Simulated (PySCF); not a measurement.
# C₃H₅N₂PS: runs on many settings, part 2 of 2

PySCF 2.14.0. Atoms count from 0.

**4. Spin-spin couplings: X3LYP/6-31G**

Job settings and geometry (Å):

```
{"job": {"kind": "j", "xc": "X3LYP", "basis": "6-31G", "grid": 3}, "charge": 0, "multiplicity": 1}
C     -2.357592    -0.500899     0.382025
S     -1.417304     1.030837     0.601814
C      0.198882     0.405376     0.399736
N      1.238027     1.262111     0.496419
N      2.446541     0.749999     0.338189
C      2.363339    -0.531245     0.113788
P      0.743808    -1.220237     0.078541
H     -3.406553    -0.244618     0.492083
H     -2.164190    -0.899603    -0.610420
H     -2.056428    -1.213536     1.145199
H      1.143078     2.251651     0.678067
H      3.269590    -1.090522    -0.035059
```

With the program's defaults for keys left out, this is: X3LYP/6-31G indirect spin-spin coupling, non-relativistic, gas phase.

Output:

```text
coarse grid: 11736 points
cycle   1  E = -966.0520103844  dE =  1.361e+00  |g| = 3.246e-01  |ddm| = 3.929e+00
cycle   2  E = -965.9924538690  dE =  5.956e-02  |g| = 5.871e-01  |ddm| = 1.375e+00
cycle   3  E = -966.0844542291  dE = -9.200e-02  |g| = 7.562e-02  |ddm| = 7.998e-01
cycle   4  E = -966.0857167296  dE = -1.263e-03  |g| = 3.716e-02  |ddm| = 1.289e-01
cycle   5  E = -966.0860991557  dE = -3.824e-04  |g| = 8.668e-03  |ddm| = 5.530e-02
cycle   6  E = -966.0861175658  dE = -1.841e-05  |g| = 2.036e-03  |ddm| = 1.130e-02
cycle   7  E = -966.0861184880  dE = -9.222e-07  |g| = 7.834e-04  |ddm| = 2.933e-03
final grid: 157264 points
cycle   8  E = -966.0055164730  dE = -7.605e-06  |g| = 5.807e-03  |ddm| = 1.562e-02
cycle   9  E = -966.0055063358  dE =  1.014e-05  |g| = 8.499e-03  |ddm| = 1.435e-02
cycle  10  E = -966.0055247212  dE = -1.839e-05  |g| = 1.444e-03  |ddm| = 1.029e-02
cycle  11  E = -966.0055253060  dE = -5.848e-07  |g| = 2.509e-04  |ddm| = 1.960e-03
cycle  12  E = -966.0055253223  dE = -1.627e-08  |g| = 5.809e-05  |ddm| = 3.485e-04
cycle  13  E = -966.0055253229  dE = -6.398e-10  |g| = 3.591e-05  |ddm| = 1.064e-04
cycle  14  E = -966.0055253233  dE = -3.620e-10  |g| = 5.759e-06  |ddm| = 4.490e-05
converged SCF energy = -966.0055253233

Indirect spin-spin couplings (Hz)
  i      j    bonds     total        FC       PSO       DSO        SD
  0 C    1 S    1     -8.251    -9.431     1.141     0.038         -
  0 C    2 C    2      1.075     1.194    -0.173     0.054         -
  0 C    3 N    3     -0.668    -0.742     0.052     0.028    -0.006
  0 C    4 N    4      0.352     0.286     0.039     0.028    -0.001
  0 C    5 C    4      1.051     1.108     0.003    -0.059         -
  0 C    6 P    3     19.960    20.160    -0.317     0.065     0.052
  0 C    7 H    1    153.831   152.302     0.738     0.791         -
  0 C    8 H    1    160.160   158.668     0.643     0.848         -
  0 C    9 H    1    160.026   158.533     0.643     0.850         -
  0 C   10 H    4     -0.396    -0.110     0.073    -0.359         -
  0 C   11 H    5      0.894     1.073     0.080    -0.259         -
  1 S    2 C    1    -17.912   -15.308    -2.672     0.067         -
  1 S    3 N    2     -2.953    -2.842     0.164    -0.003    -0.272
  1 S    4 N    3      1.105     0.717     0.467     0.009    -0.088
  1 S    5 C    3      0.015     0.332    -0.296    -0.021         -
  1 S    6 P    2     -6.287    -2.589    -5.257    -0.008     1.567
  1 S    7 H    2      6.950     6.543     0.438    -0.031         -
  1 S    8 H    2      0.027    -0.089     0.145    -0.030         -
  1 S    9 H    2      0.026    -0.090     0.145    -0.029         -
  1 S   10 H    3     -0.107    -0.079    -0.055     0.028         -
  1 S   11 H    4     -0.220    -0.078    -0.036    -0.106         -
  2 C    3 N    1    -11.376   -14.566     3.671    -0.157    -0.323
  2 C    4 N    2      0.710     0.360     0.956    -0.004    -0.602
  2 C    5 C    2      2.575     2.543    -0.050     0.081         -
  2 C    6 P    1    -76.795   -50.353   -32.384     0.350     5.591
  2 C    7 H    3     12.779    13.109     0.024    -0.355         -
  2 C    8 H    3      1.860     1.771    -0.167     0.256         -
  2 C    9 H    3      1.953     1.859    -0.168     0.262         -
  2 C   10 H    2      3.839     5.202    -0.969    -0.394         -
  2 C   11 H    3      4.428     4.957    -0.073    -0.456         -
  3 N    4 N    1    -11.686    -9.552    -2.125     0.056    -0.065
  3 N    5 C    2     -0.779    -0.446     0.088    -0.006    -0.414
  3 N    6 P    2      1.272     1.827     0.426    -0.003    -0.979
  3 N    8 H    4      0.169     0.095    -0.007     0.082    -0.001
  3 N    9 H    4      0.173     0.099    -0.006     0.082    -0.001
  3 N   10 H    1   -103.596  -101.421    -1.506    -0.564    -0.104
  3 N   11 H    3    -10.087   -10.263    -0.023     0.242    -0.042
  4 N    5 C    1     -2.623    -7.373     5.855    -0.115    -0.990
  4 N    6 P    2      6.442     1.164     4.250     0.019     1.010
  4 N    7 H    5      0.204     0.075     0.001     0.125     0.002
  4 N   10 H    2     -9.326   -10.187     0.659     0.192     0.010
  4 N   11 H    2    -11.400   -12.666     1.083     0.115     0.067
  5 C    6 P    1    -57.273   -32.320   -27.757     0.271     2.532
  5 C   10 H    3     12.823    13.502     0.090    -0.769         -
  5 C   11 H    1    195.224   194.036     0.055     1.132         -
  6 P    7 H    4      4.794     5.497    -0.183    -0.389    -0.131
  6 P    8 H    4      1.563     1.388     0.031     0.424    -0.280
  6 P    9 H    4      1.512     1.329     0.034     0.431    -0.282
  6 P   10 H    3     -6.728    -4.281    -1.095    -0.955    -0.397
  6 P   11 H    2     42.093    47.412    -4.914    -0.420     0.015
  7 H    8 H    2    -18.021   -16.678     1.013    -2.356         -
  7 H    9 H    2    -18.038   -16.696     1.012    -2.354         -
  7 H   10 H    5     -0.998    -0.056     0.308    -1.250         -
  7 H   11 H    6     -0.777     0.002     0.329    -1.107         -
  8 H    9 H    2    -15.098   -13.970     1.000    -2.128         -
  8 H   10 H    5     -1.026    -0.129     0.333    -1.229         -
  8 H   11 H    6     -0.716    -0.082     0.226    -0.861         -
  9 H   10 H    5     -1.024    -0.128     0.333    -1.229         -
  9 H   11 H    6     -0.715    -0.081     0.225    -0.859         -
 10 H   11 H    4     -1.060     0.706     0.765    -2.531         -
```

It took 7.3 s on 1 thread of AMD EPYC 9R45, shared host; peak memory 0.57 GiB.

The basis is not made for couplings: without tight functions at the nuclei these values are rough.

Couplings of 1 Hz or more, nine at most for each number of bonds, with means over like pairs (isotopes 13C, 1H, 15N, 31P, 33S):

| pair | bonds | J (Hz) | Fermi contact (Hz) | dihedral (°) |
| --- | --- | --- | --- | --- |
| C5–H11 | 1 | 195.2 | 194.0 | – |
| C0–H7 | 1 | 158.0 | 156.5 | – |
| N3–H10 | 1 | -103.6 | -101.4 | – |
| C2–P6 | 1 | -76.8 | -50.4 | – |
| C5–P6 | 1 | -57.3 | -32.3 | – |
| S1–C2 | 1 | -17.9 | -15.3 | – |
| N3–N4 | 1 | -11.7 | -9.6 | – |
| C2–N3 | 1 | -11.4 | -14.6 | – |
| C0–S1 | 1 | -8.3 | -9.4 | – |
| P6–H11 | 2 | 42.1 | 47.4 | – |
| H7–H8 | 2 | -17.1 | -15.8 | – |
| N4–H11 | 2 | -11.4 | -12.7 | – |
| N4–H10 | 2 | -9.3 | -10.2 | – |
| N4–P6 | 2 | 6.4 | 1.2 | – |
| S1–P6 | 2 | -6.3 | -2.6 | – |
| C2–H10 | 2 | 3.8 | 5.2 | – |
| S1–N3 | 2 | -3.0 | -2.8 | – |
| C2–C5 | 2 | 2.6 | 2.5 | – |
| C0–P6 | 3 | 20.0 | 20.2 | 0 |
| C5–H10 | 3 | 12.8 | 13.5 | -180 |
| N3–H11 | 3 | -10.1 | -10.3 | -180 |
| P6–H10 | 3 | -6.7 | -4.3 | 180 |
| C2–H7 | 3 | 5.5 | 5.6 | – |
| C2–H11 | 3 | 4.4 | 5.0 | 180 |
| S1–N4 | 3 | 1.1 | 0.7 | 180 |
| P6–H7 | 4 | 2.6 | 2.7 | – |
| H10–H11 | 4 | -1.1 | 0.7 | – |
| C0–C5 | 4 | 1.1 | 1.1 | – |

The spin-dipole term was solved for some atoms only; pairs without it lack that part.

The response was solved for the nuclei of C, H, N, P alone, so couplings that need other nuclei can be missing.

Quadrupole couplings from the field gradients of the same density:

| atom | isotope | eQq/h (MHz) | η |
| --- | --- | --- | --- |
| S1 | 33S | 44.0 | 0.65 |
| N4 | 14N | -4.772 | 0.63 |
| N3 | 14N | -3.766 | 0.30 |

Joined with the shifts from before (PBE0/pcSseg-1, scaled to CDCl3 for protons on carbon, raw for the others), the couplings predict the line list below for 400 MHz.

¹H NMR δ 9.94 (br s, 1H), 8.29 (d, J = 42.1 Hz, 1H), 2.67 (d, J = 2.6 Hz, 3H).

**5. NMR shieldings: PBE0/pcSseg-1**

Settings changed since step 4:

```diff
@@ -1,2 +1,2 @@
-{"job": {"kind": "j", "xc": "X3LYP", "basis": "6-31G", "grid": 3}, "charge": 0, "multiplicity": 1}
+{"job": {"kind": "nmr", "xc": "PBE0", "basis": "pcSseg-1", "pop": false}, "charge": 0, "multiplicity": 1}
 C     -2.357592    -0.500899     0.382025
```

Level: GIAO PBE0/pcSseg-1 NMR shielding, non-relativistic, gas phase.

Output:

```text
coarse grid: 11736 points
cycle   1  E = -965.6896437804  dE =  1.246e+00  |g| = 3.439e-01  |ddm| = 3.529e+00
cycle   2  E = -965.6473200992  dE =  4.232e-02  |g| = 5.461e-01  |ddm| = 8.444e-01
cycle   3  E = -965.7188485286  dE = -7.153e-02  |g| = 9.379e-02  |ddm| = 5.566e-01
cycle   4  E = -965.7207413915  dE = -1.893e-03  |g| = 4.157e-02  |ddm| = 1.309e-01
cycle   5  E = -965.7211710085  dE = -4.296e-04  |g| = 9.019e-03  |ddm| = 4.588e-02
cycle   6  E = -965.7211877259  dE = -1.672e-05  |g| = 2.574e-03  |ddm| = 9.991e-03
cycle   7  E = -965.7211890199  dE = -1.294e-06  |g| = 7.814e-04  |ddm| = 2.208e-03
final grid: 106144 points
cycle   8  E = -965.7624149623  dE = -1.900e-05  |g| = 1.034e-02  |ddm| = 2.661e-02
cycle   9  E = -965.7623779616  dE =  3.700e-05  |g| = 1.576e-02  |ddm| = 2.417e-02
cycle  10  E = -965.7624402746  dE = -6.231e-05  |g| = 2.446e-03  |ddm| = 1.686e-02
cycle  11  E = -965.7624418000  dE = -1.525e-06  |g| = 2.922e-04  |ddm| = 2.479e-03
cycle  12  E = -965.7624418170  dE = -1.705e-08  |g| = 1.224e-04  |ddm| = 3.975e-04
cycle  13  E = -965.7624418208  dE = -3.713e-09  |g| = 4.431e-05  |ddm| = 1.588e-04
cycle  14  E = -965.7624418212  dE = -4.738e-10  |g| = 1.442e-05  |ddm| = 5.445e-05
converged SCF energy = -965.7624418212

GIAO shielding tensors (ppm)
atom      isotropic    diamagn.    paramagn.     s11        s22        s33       span
  0 C      162.941     251.137     -88.196    144.745    161.676    182.403     37.658
  1 S      474.527    1056.378    -581.851    251.896    458.884    712.803    460.907
  2 C        2.189     262.783    -260.594   -122.054     19.102    109.518    231.572
  3 N       37.733     326.164    -288.431    -63.496     69.619    107.076    170.571
  4 N     -104.585     322.364    -426.949   -390.991    -85.667    162.903    553.894
  5 C       21.550     261.670    -240.120    -99.453     31.953    132.150    231.603
  6 P      233.490     968.370    -734.880     93.586    144.687    462.198    368.612
  7 H       29.134      28.010       1.124     23.703     26.296     37.403     13.701
  8 H       28.932      30.160      -1.229     24.540     26.746     35.508     10.968
  9 H       28.936      29.669      -0.733     24.538     26.785     35.486     10.947
 10 H       21.773      33.123     -11.350     15.129     22.698     27.491     12.362
 11 H       23.039      29.939      -6.900     20.839     21.136     27.141      6.302
```

Run time: 8.8 s. Hardware: 1 thread of AMD EPYC 9R45, shared host; peak memory 0.86 GiB.

Key values: δ C2 184.7, C5 165.4, C0 24.0, S1 29, H10 9.94, H11 8.68 ppm.

**6. Nuclear shieldings: PBE0/def2-SVP**

Settings changed since step 5:

```diff
@@ -1,2 +1,2 @@
-{"job": {"kind": "nmr", "xc": "PBE0", "basis": "pcSseg-1", "pop": false}, "charge": 0, "multiplicity": 1}
+{"job": {"kind": "nmr", "xc": "PBE0", "basis": "def2-SVP", "pop": true}, "charge": 0, "multiplicity": 1}
 C     -2.357592    -0.500899     0.382025
```

Method: GIAO PBE0/def2-SVP NMR shielding, non-relativistic, gas phase.

Output:

```text
coarse grid: 11736 points
cycle   1  E = -965.2966578164  dE =  1.192e+00  |g| = 3.318e-01  |ddm| = 3.984e+00
cycle   2  E = -965.2527495168  dE =  4.391e-02  |g| = 5.420e-01  |ddm| = 9.550e-01
cycle   3  E = -965.3258176655  dE = -7.307e-02  |g| = 8.270e-02  |ddm| = 6.183e-01
cycle   4  E = -965.3273286173  dE = -1.511e-03  |g| = 3.950e-02  |ddm| = 1.282e-01
cycle   5  E = -965.3277250331  dE = -3.964e-04  |g| = 8.434e-03  |ddm| = 4.625e-02
cycle   6  E = -965.3277403827  dE = -1.535e-05  |g| = 2.041e-03  |ddm| = 1.037e-02
cycle   7  E = -965.3277413056  dE = -9.228e-07  |g| = 6.467e-04  |ddm| = 2.194e-03
final grid: 106144 points
cycle   8  E = -965.4259892567  dE = -1.474e-05  |g| = 1.017e-02  |ddm| = 3.038e-02
cycle   9  E = -965.4259513178  dE =  3.794e-05  |g| = 1.548e-02  |ddm| = 2.721e-02
cycle  10  E = -965.4260156794  dE = -6.436e-05  |g| = 2.396e-03  |ddm| = 1.844e-02
cycle  11  E = -965.4260171974  dE = -1.518e-06  |g| = 2.630e-04  |ddm| = 2.672e-03
cycle  12  E = -965.4260172123  dE = -1.492e-08  |g| = 1.120e-04  |ddm| = 4.026e-04
cycle  13  E = -965.4260172155  dE = -3.206e-09  |g| = 3.942e-05  |ddm| = 1.566e-04
cycle  14  E = -965.4260172159  dE = -3.852e-10  |g| = 1.549e-05  |ddm| = 5.660e-05
converged SCF energy = -965.4260172159

GIAO shielding tensors (ppm)
atom      isotropic    diamagn.    paramagn.     s11        s22        s33       span
  0 C      174.229     246.825     -72.597    157.508    172.750    192.429     34.921
  1 S      547.118    1055.708    -508.589    357.935    526.798    756.622    398.688
  2 C       17.534     262.565    -245.030   -100.841     34.478    118.966    219.807
  3 N       63.198     321.355    -258.157    -31.415     91.848    129.160    160.575
  4 N      -70.767     314.410    -385.177   -341.196    -54.401    183.296    524.492
  5 C       38.621     258.552    -219.931    -75.761     46.830    144.792    220.553
  6 P      305.569     970.577    -665.008    184.506    225.627    506.574    322.068
  7 H       29.537      28.497       1.040     23.976     26.798     37.837     13.862
  8 H       29.293      30.341      -1.048     24.752     27.122     36.005     11.253
  9 H       29.296      29.874      -0.578     24.745     27.160     35.984     11.240
 10 H       22.318      32.040      -9.722     15.576     23.091     28.286     12.710
 11 H       23.518      29.882      -6.365     21.014     21.598     27.941      6.927
```

Wall time 8 s (1 thread of AMD EPYC 9R45, shared host); peak memory 0.69 GiB.

In short: σ C2 17.5, C5 38.6, C0 174.2, S1 547, H10 22.32, H11 23.52 ppm.

**7. Results**

The summary covers parts 1 to 2.

```
                                                              quantity                        value
                                ¹³C shifts against TMS (PBE0/pcSseg-1)       184.7, 165.4, 24.0 ppm
¹H shifts against TMS (PBE0/pcSseg-1, means over atoms taken as alike)         9.94, 8.68, 2.72 ppm
                                ³³S shifts against CS2 (PBE0/pcSseg-1)                       29 ppm
                                ¹⁵N shifts against NH3 (PBE0/pcSseg-1)             372.3, 230.0 ppm
                              ³¹P shifts against H3PO4 (PBE0/pcSseg-1)                     84.9 ppm
                                       lowest singlet (PBE0/def2-SVPD)  4.88 eV (254 nm), f = 0.000
                              brightest single state of those computed  state 2, 5.01 eV, f = 0.208
                                                        lowest triplet                      3.56 eV
                           largest coupling of the table (X3LYP/6-31G)     ¹J(C,H) C5–H11, 195.2 Hz
```

**Reading.** Single values in the summary come from the first run of each kind that ended normally (PBE0/pcSseg-1; PBE0/def2-SVPD; X3LYP/6-31G), which need not be the best level. At PBE0/pcSseg-1: The largest span, 554 ppm, is at N4, where the paramagnetic term is -427 ppm. NICS(1)zz of -28 ppm above the planar ring from C2 marks a diatropic (aromatic) ring current. The first singlet state (HOMO→LUMO+1 0.95) lies at 4.88 eV and is dark; of the 6 states computed, the strongest absorption comes from state 2 at 5.01 eV. The lowest triplet lies 1.32 eV below the lowest singlet (triplets in Tamm-Dancoff, singlets in full TDDFT). In the run at X3LYP/6-31G, the largest coupling of the table is C5–H11, 195.2 Hz, of which the Fermi-contact term gives 194.0 Hz. Couplings across rotatable bonds belong to this one conformer; where others are populated, the observed values are averages. Couplings from bases without tight functions are rough.
